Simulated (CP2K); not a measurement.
**CH4AlBO2 (SMILES BO[C](=O)[AlH2]) at AM1**

What is the vertical ionisation energy of CH4AlBO2 at AM1? 

The results are computed with CP2K 2026.2.

2 further runs of the same task are left out: 1 that didn't finish, 1 set aside as unsound or not needed.

### Step 1. The structure to begin with

The species is CH4AlBO2 (9 atoms), meant as a singlet with charge 0. SMILES: `BO[C](=O)[AlH2]`. Geometry: a rough force-field guess. This is one conformer, not always the lowest.

Bond lengths: B1–O2 1.500 Å, O2–C3 1.410 Å, C3–O4 1.271 Å, C3–Al5 1.941 Å, B1–H6 1.213 Å, B1–H7 1.163 Å, Al5–H8 1.557 Å, Al5–H9 1.659 Å. Angles: B1–O2–C3 122.9°, O2–C3–O4 118.0°, O2–C3–Al5 119.4°, O4–C3–Al5 122.3°, O2–B1–H6 118.0°, O2–B1–H7 122.7°, C3–Al5–H8 119.9°, C3–Al5–H9 119.8°, H6–B1–H7 118.7°, H8–Al5–H9 120.3°.

### Step 2. Energy and gradient at AM1

Contents of job.inp:

```
&FORCE_EVAL
  METHOD Quickstep
  &DFT
    CHARGE 0
    MULTIPLICITY 1
    ! Quickstep
    &QS
      METHOD AM1
      EPS_DEFAULT 1.0E-10
      &SE
        &COULOMB
          CUTOFF [angstrom] 50
          RC_RANGE [angstrom] 0
        &END COULOMB
        &EXCHANGE
          CUTOFF [angstrom] 50
          RC_RANGE [angstrom] 0
        &END EXCHANGE
      &END SE
    &END QS
    &POISSON
      PERIODIC NONE
      POISSON_SOLVER ANALYTIC
    &END POISSON
    ! self-consistent field
    &SCF
      SCF_GUESS ATOMIC
      EPS_SCF 1.0E-07
      MAX_SCF 150
      ADDED_MOS 4
      &DIAGONALIZATION
        ALGORITHM STANDARD
      &END DIAGONALIZATION
      &MIXING
        METHOD DIRECT_P_MIXING
        ALPHA 0.4
      &END MIXING
    &END SCF
    &PRINT
      &MOMENTS
        PERIODIC F
        REFERENCE COM
        MAX_MOMENT 1
      &END MOMENTS
      &MO ON
        ENERGIES T
        OCCUPATION_NUMBERS T
        NDIGITS 6
        &EACH
          QS_SCF 0
        &END EACH
        ADD_LAST NUMERIC
      &END MO
      &HIRSHFELD OFF
      &END HIRSHFELD
    &END PRINT
  &END DFT
  &SUBSYS
    &CELL
      ABC [angstrom] 16.1 16.9 16.4
      PERIODIC NONE
    &END CELL
    &COORD
      B      1.474800     1.343200    -0.854800
      O      0.444200     0.774900     0.075900
      C     -0.225400    -0.440400    -0.171900
      O      0.099700    -1.099700    -1.208200
      Al    -1.459200    -1.135900     1.155800
      H      1.928000     2.439100    -0.601200
      H      1.736300     0.853400    -1.877000
      H     -2.165100    -2.503400     0.917700
      H     -1.744900    -0.277500     2.546500
    &END COORD
    &TOPOLOGY
      &CENTER_COORDINATES
      &END CENTER_COORDINATES
    &END TOPOLOGY
  &END SUBSYS
  &PRINT
    &FORCES ON
    &END FORCES
  &END PRINT
&END FORCE_EVAL

&GLOBAL
  PROJECT job
  RUN_TYPE ENERGY_FORCE
  PRINT_LEVEL MEDIUM
&END GLOBAL
```

Run with:

```sh
$ OMP_NUM_THREADS=1 cp2k.psmp -i job.inp -o job.out
```

The log of the run:

```text
CP2K| version string:                                       CP2K version 2026.2
[...]
 GLOBAL| Method name                                                        CP2K
[...]
 GLOBAL| Run type                                                   ENERGY_FORCE
[...]
                             - Atoms:                                          9
[...]
                             - Spherical basis functions:                     24
[...]
 Number of electrons:                                                         26
[...]
     1 P_Mix/Diag. 0.40E+00    0.0     0.63859095       -28.3825958266 -2.84E+01
[...]
    23 DIIS/Diag.  0.44E-07    0.0     0.00000003       -34.6213572168  2.84E-14
  *** SCF run converged in    23 steps ***
  Core-core repulsion energy [eV]:                           1613.83169253897245
  Core Hamiltonian energy [eV]:                             -1509.72900736382917
  Two-electron integral energy [eV]:                        -2092.39545207282163
  Electronic energy [eV]:                                   -2555.92673340024021
  Total energy [eV]:                                         -942.09504086126765
  Atomic reference energy [eV]:                               939.68350451809954
  Heat of formation [kcal/mol]:                               -55.61135359606915
[...]
 SE_DIPOLE| Moment [Debye]          0.96595646      -0.14898362      -1.79965468
 SE_DIPOLE| Derivative [a.u.]       0.00000000       0.00000000       0.00000000
 ENERGY| Total FORCE_EVAL ( QS ) energy [hartree]            -34.621357216798849
 FORCES| Atomic forces [hartree/bohr]
 FORCES|   Atom     x               y               z               |f|
 FORCES|      1 -4.99794635E-02 -3.46466095E-03  4.25236525E-02   6.57131012E-02
 FORCES|      2  2.86913856E-02 -1.00420807E-02 -4.92892798E-02   5.79091710E-02
 FORCES|      3  1.90153819E-02 -2.03803824E-02 -2.68234746E-02   3.86838923E-02
 FORCES|      4 -1.42553595E-02  4.79082411E-02  5.92836577E-02   7.75433228E-02
 FORCES|      5 -8.95721824E-04  1.74771229E-02  1.66903665E-02   2.41830618E-02
 FORCES|      6 -1.06561733E-02 -1.71582343E-02  1.10554458E-02   2.30256795E-02
 FORCES|      7  1.36724538E-03 -1.71634499E-02 -1.12965868E-02   2.05928688E-02
 FORCES|      8  1.63984855E-02  2.80990392E-02  1.63072824E-03   3.25749229E-02
 FORCES|      9  1.03142198E-02 -2.52755949E-02 -4.37745095E-02   5.15892093E-02
 FORCES| Sum     6.66133815E-16 -1.73472348E-16 -1.36696210E-15
 FORCES| Total atomic force                                       1.53049413E-15
[...]
```

Run time: 1.4 s. Hardware: 1 thread of Intel Xeon Platinum 8259CL at 2.50GHz (Skylake/Cascade Lake), shared host; peak memory 0.19 GiB.

### Step 3. The doublet cation

Contents of job.inp:

```
&global
    project job
    run_type ENERGY_FORCE
    print_level MEDIUM
&end global

&force_eval
    method QUICKSTEP
    &dft
        charge 1
        multiplicity 2
        lsd T
        &qs
            method AM1
            eps_default 1.0E-10
            &se
                &coulomb
                    cutoff [angstrom] 50
                    rc_range [angstrom] 0
                &end coulomb
                &exchange
                    cutoff [angstrom] 50
                    rc_range [angstrom] 0
                &end exchange
            &end se
        &end qs
        &poisson
            periodic NONE
            poisson_solver ANALYTIC
        &end poisson
        &scf
            scf_guess ATOMIC
            eps_scf 1.0E-07
            max_scf 40
            &ot
                minimizer CG
                preconditioner FULL_SINGLE_INVERSE
            &end ot
            &outer_scf
                eps_scf 1.0E-07
                max_scf 10
            &end outer_scf
        &end scf
        &print
            &moments
                periodic F
                reference COM
                max_moment 1
            &end moments
            &mo_cubes
                nlumo 3
                nhomo -1
                write_cube F
            &end mo_cubes
            &hirshfeld OFF
            &end hirshfeld
        &end print
    &end dft
    &subsys
        &cell
            abc 16.1 16.9 16.4
            periodic NONE
        &end cell
        &coord
            B      1.474800     1.343200    -0.854800
            O      0.444200     0.774900     0.075900
            C     -0.225400    -0.440400    -0.171900
            O      0.099700    -1.099700    -1.208200
            Al    -1.459200    -1.135900     1.155800
            H      1.928000     2.439100    -0.601200
            H      1.736300     0.853400    -1.877000
            H     -2.165100    -2.503400     0.917700
            H     -1.744900    -0.277500     2.546500
        &end coord
        &topology
            &center_coordinates
            &end center_coordinates
        &end topology
    &end subsys
    &print
        &forces ON
        &end forces
    &end print
&end force_eval
```

Run with:

```sh
$ OMP_NUM_THREADS=1 cp2k.psmp job.inp > job.out
```

The log of the run:

```text
CP2K| version string:                                       CP2K version 2026.2
[...]
 GLOBAL| Method name                                                        CP2K
[...]
 GLOBAL| Run type                                                   ENERGY_FORCE
[...]
                             - Atoms:                                          9
[...]
                             - Spherical basis functions:                     24
[...]
 Number of electrons:                                                         13
[...]
     1 OT CG       0.80E-01    0.0     0.17200036       -28.5539736830 -2.86E+01
[...]
     4 OT CG       0.36E+00    0.0     0.00000007       -34.2676169772 -1.67E-12
  *** SCF run converged in     4 steps ***
  Core-core repulsion energy [eV]:                           1613.83169253897245
  Core Hamiltonian energy [eV]:                             -1459.44828228600954
  Two-electron integral energy [eV]:                        -2173.70537933617697
  Electronic energy [eV]:                                   -2546.30097195409826
  Total energy [eV]:                                         -932.46927941512558
  Atomic reference energy [eV]:                               939.68350451809954
  Heat of formation [kcal/mol]:                               166.36399623820481
[...]
 SE_DIPOLE| Moment [Debye]         -0.02102601       0.00155658      -0.08647746
 SE_DIPOLE| Derivative [a.u.]       0.00000000       0.00000000       0.00000000
 *** WARNING in qs_scf_post_se.F:140 :: Printing of MO cube files not ***
 *** implemented for Semi-Empirical method.                           ***
 ENERGY| Total FORCE_EVAL ( QS ) energy [hartree]            -34.267616977167236
 FORCES| Atomic forces [hartree/bohr]
 FORCES|   Atom     x               y               z               |f|
 FORCES|      1 -1.81757555E-02  1.50296790E-02  1.54157829E-02   2.81761549E-02
 FORCES|      2 -1.59747151E-02 -5.25999917E-02 -2.85386228E-02   6.19387087E-02
 FORCES|      3  5.58340048E-02  5.29210503E-02 -1.21840908E-02   7.78879049E-02
 FORCES|      4 -1.56061215E-02  1.62878329E-02  3.24981527E-02   3.95597580E-02
 FORCES|      5 -2.24241288E-02 -1.23325539E-03  3.32933753E-02   4.01598221E-02
 FORCES|      6 -1.33067203E-02 -1.57721904E-02  1.61184034E-02   2.61846085E-02
 FORCES|      7 -1.91848021E-03 -2.17345523E-02 -1.08259928E-02   2.43572053E-02
 FORCES|      8  1.79843685E-02  2.71122921E-02 -1.78799319E-03   3.25839042E-02
 FORCES|      9  1.35875481E-02 -2.00108645E-02 -4.39890148E-02   5.02004939E-02
 FORCES| Sum     4.99600361E-16 -3.67761377E-16  3.05311332E-16
 FORCES| Total atomic force                                       6.91421695E-16
[...]
```

Wall time 4.5 s (1 thread of Intel Xeon Platinum 8259CL at 2.50GHz (Skylake/Cascade Lake), shared host); peak memory 0.18 GiB.

### Step 4. Summary of results

Level: AM1.

| quantity | value |
| --- | --- |
| singlet CH4AlBO2: total energy | -34.62136 Eh |
| singlet CH4AlBO2: dipole moment | 2.05 D |
| singlet CH4AlBO2: HOMO energy | -10.43 eV |
| singlet CH4AlBO2: LUMO energy | -1.67 eV |
| singlet CH4AlBO2: HOMO–LUMO gap | 8.76 eV |
| singlet CH4AlBO2: heat of formation at this unrelaxed shape | -55.6 kcal/mol |
| singlet CH4AlBO2: largest force on an atom | 3.987 eV/Å |
| doublet cation: total energy | -34.26762 Eh |
| doublet cation: heat of formation at this unrelaxed shape | 166.4 kcal/mol |
| doublet cation: largest force on an atom | 4.005 eV/Å |
| vertical ionisation energy (to the doublet cation) | 9.626 eV |

**Reading.** Removing an electron at fixed nuclei costs 9.63 eV (929 kJ/mol). The largest force (singlet CH4AlBO2) is 3.99 eV/Å: the shape isn't a stationary point for this species at this level.
